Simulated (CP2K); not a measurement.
**PM6 run of CH2GeN (SMILES N#[C][GeH2])**

What is the energy difference between two shapes of CH2GeN at PM6? 

The calculation is run with CP2K 2026.2.

1 further run of the same task is left out (set aside as unsound or not needed).

## 1. Starting point

CH2GeN: 5 atoms, total charge 0, spin state doublet. As SMILES, `N#[C][GeH2]`. The coordinates come from a PBE0-D4/def2-TZVP relaxation.

Bond lengths: N1–C2 1.154 Å, C2–Ge3 1.912 Å, Ge3–H4 1.534 Å, Ge3–H5 1.534 Å. Angles: N1–C2–Ge3 175.5°, C2–Ge3–H4 108.2°, C2–Ge3–H5 108.2°, H4–Ge3–H5 114.7°.

## 2. The energy at PM6

gas.inp

```
&GLOBAL
  PROJECT gas
  RUN_TYPE ENERGY
  PRINT_LEVEL MEDIUM
&END
&FORCE_EVAL
  METHOD QS
  &DFT
    MULTIPLICITY 2
    LSD T
    # Quickstep
    &QS
      METHOD PM6
      EPS_DEFAULT 1.0E-10
      &SE
        &COULOMB
          CUTOFF [angstrom] 50
          RC_RANGE [angstrom] 0
        &END
        &EXCHANGE
          CUTOFF [angstrom] 50
          RC_RANGE [angstrom] 0
        &END
      &END
    &END
    # isolated system
    &POISSON
      PERIODIC NONE
      POISSON_SOLVER ANALYTIC
    &END
    # self-consistent field
    &SCF
      SCF_GUESS ATOMIC
      EPS_SCF 1.0E-06
      MAX_SCF 100
      &DIAGONALIZATION
        ALGORITHM STANDARD
      &END
      &MIXING
        METHOD DIRECT_P_MIXING
        ALPHA 0.4
      &END
    &END
    # extra output
    &PRINT
      &MOMENTS
        PERIODIC F
        REFERENCE COM
        MAX_MOMENT 1
      &END
      &MO ON
        ENERGIES T
        OCCUPATION_NUMBERS T
        NDIGITS 6
        &EACH
          QS_SCF 0
        &END
        ADD_LAST NUMERIC
      &END
      &HIRSHFELD OFF
      &END
    &END
  &END
  &SUBSYS
    # vacuum box
    &CELL
      ABC 13.2 12.8 12
      PERIODIC NONE
    &END
    &COORD
      N      1.590700    -1.029300     1.293200
      C      0.838400    -0.535900     0.570400
      Ge    -0.315900     0.241400    -0.740100
      H     -1.658900    -0.498000    -0.695900
      H     -0.404300     1.748400    -0.468900
    &END
    &TOPOLOGY
      &CENTER_COORDINATES
      &END
    &END
  &END
&END
```

The run is started by

```console
$ OMP_NUM_THREADS=1 cp2k.psmp gas.inp > gas.out
```

Output:

```text
CP2K| version string:                                       CP2K version 2026.2
[...]
 GLOBAL| Method name                                                        CP2K
[...]
 GLOBAL| Run type                                                         ENERGY
[...]
                             - Atoms:                                          5
[...]
                             - Spherical basis functions:                     14
[...]
 Number of electrons:                                                          8
[...]
     1 P_Mix/Diag. 0.40E+00    0.0     0.40173784       -11.4201432606 -1.14E+01
[...]
    19 DIIS/Diag.  0.36E-06    0.0     0.00000044       -14.9584231904 -5.08E-12
  *** SCF run converged in    19 steps ***
  Core-core repulsion energy [eV]:                            516.59710724743672
  Core Hamiltonian energy [eV]:                              -635.23797263087170
  Two-electron integral energy [eV]:                         -576.79705987665045
  Electronic energy [eV]:                                    -923.63650256919698
  Total energy [eV]:                                         -407.03939532176020
  Atomic reference energy [eV]:                               410.02997385922527
  Heat of formation [kcal/mol]:                                68.96438487229906
[...]
 SE_DIPOLE| Moment [Debye]          2.86229798      -1.77867696       1.77689441
 SE_DIPOLE| Derivative [a.u.]       0.00000000       0.00000000       0.00000000
 ENERGY| Total FORCE_EVAL ( QS ) energy [hartree]            -14.958423190362232
[...]
```

It took 0.28 s on 1 thread of Arm Neoverse V1, shared host.

## 3. The distorted shape, same level

run.inp

```
&GLOBAL
    PROJECT_NAME run
    RUN_TYPE ENERGY
    PRINT_LEVEL MEDIUM
&END GLOBAL

&FORCE_EVAL
    METHOD Quickstep
    &DFT
        MULTIPLICITY 2
        SPIN_POLARIZED T
        &QS
            METHOD PM6
            EPS_DEFAULT 1.0E-10
            &SE
                &COULOMB
                    CUTOFF [angstrom] 50
                    RC_RANGE [angstrom] 0
                &END COULOMB
                &EXCHANGE
                    CUTOFF [angstrom] 50
                    RC_RANGE [angstrom] 0
                &END EXCHANGE
            &END SE
        &END QS
        &POISSON
            PERIODIC NONE
            POISSON_SOLVER ANALYTIC
        &END POISSON
        &SCF
            SCF_GUESS ATOMIC
            EPS_SCF 1.0E-06
            MAX_SCF 100
            &DIAGONALIZATION
                ALGORITHM STANDARD
            &END DIAGONALIZATION
            &MIXING
                METHOD DIRECT_P_MIXING
                ALPHA 0.4
            &END MIXING
        &END SCF
        &PRINT
            &MOMENTS
                PERIODIC F
                REFERENCE COM
                MAX_MOMENT 1
            &END MOMENTS
            &MO ON
                ENERGIES T
                OCCUPATION_NUMBERS T
                NDIGITS 6
                &EACH
                    QS_SCF 0
                &END EACH
                ADD_LAST NUMERIC
            &END MO
            &HIRSHFELD OFF
            &END HIRSHFELD
        &END PRINT
    &END DFT
    &SUBSYS
        &CELL
            ABC 13.2 13 12.1
            PERIODIC NONE
        &END CELL
        &COORD
            N      1.583013    -1.106581     1.324509
            C      0.819944    -0.482611     0.572385
            Ge    -0.355017     0.274340    -0.711187
            H     -1.623261    -0.478330    -0.751906
            H     -0.332830     1.868225    -0.519926
        &END COORD
        &TOPOLOGY
            &CENTER_COORDINATES
            &END CENTER_COORDINATES
        &END TOPOLOGY
    &END SUBSYS
&END FORCE_EVAL
```

The run is started by

```console
$ OMP_NUM_THREADS=1 cp2k.psmp -i run.inp > run.out 2>&1
```

Output:

```text
CP2K| version string:                                       CP2K version 2026.2
[...]
 GLOBAL| Method name                                                        CP2K
[...]
 GLOBAL| Run type                                                         ENERGY
[...]
                             - Atoms:                                          5
[...]
                             - Spherical basis functions:                     14
[...]
 Number of electrons:                                                          8
[...]
     1 P_Mix/Diag. 0.40E+00    0.0     0.40454187       -11.5325104597 -1.15E+01
[...]
    26 DIIS/Diag.  0.39E-06    0.0     0.00000098       -14.9442159005  6.98E-12
  *** SCF run converged in    26 steps ***
  Core-core repulsion energy [eV]:                            504.55974403444571
  Core Hamiltonian energy [eV]:                              -632.80948423120640
  Two-electron integral energy [eV]:                         -556.80611021458310
  Electronic energy [eV]:                                    -911.21253933849789
  Total energy [eV]:                                         -406.65279530405223
  Atomic reference energy [eV]:                               410.02997385922527
  Heat of formation [kcal/mol]:                                77.87959377881684
[...]
 SE_DIPOLE| Moment [Debye]          2.93549456      -2.04443974       1.92553766
 SE_DIPOLE| Derivative [a.u.]       0.00000000       0.00000000       0.00000000
 ENERGY| Total FORCE_EVAL ( QS ) energy [hartree]            -14.944215900510827
[...]
```

Wall time 0.3 s (1 thread of Arm Neoverse V1, shared host).

## 4. Results

Level: PM6.

| quantity | value |
| --- | --- |
| first shape: total energy | -14.95842 Eh |
| first shape: dipole moment | 3.81 D |
| first shape: HOMO energy (highest over α and β) | -8.79 eV |
| first shape: heat of formation | 69.0 kcal/mol |
| distorted shape: total energy | -14.94422 Eh |
| distorted shape: dipole moment | 4.06 D |
| distorted shape: HOMO energy (highest over α and β) | -8.69 eV |
| distorted shape: heat of formation | 77.9 kcal/mol |
| energy change with the atoms displaced | 0.387 eV |

In words: With the atoms displaced the energy rises by 0.39 eV (37.3 kJ/mol). The first shape isn't relaxed at this level, so the change isn't measured from a minimum.
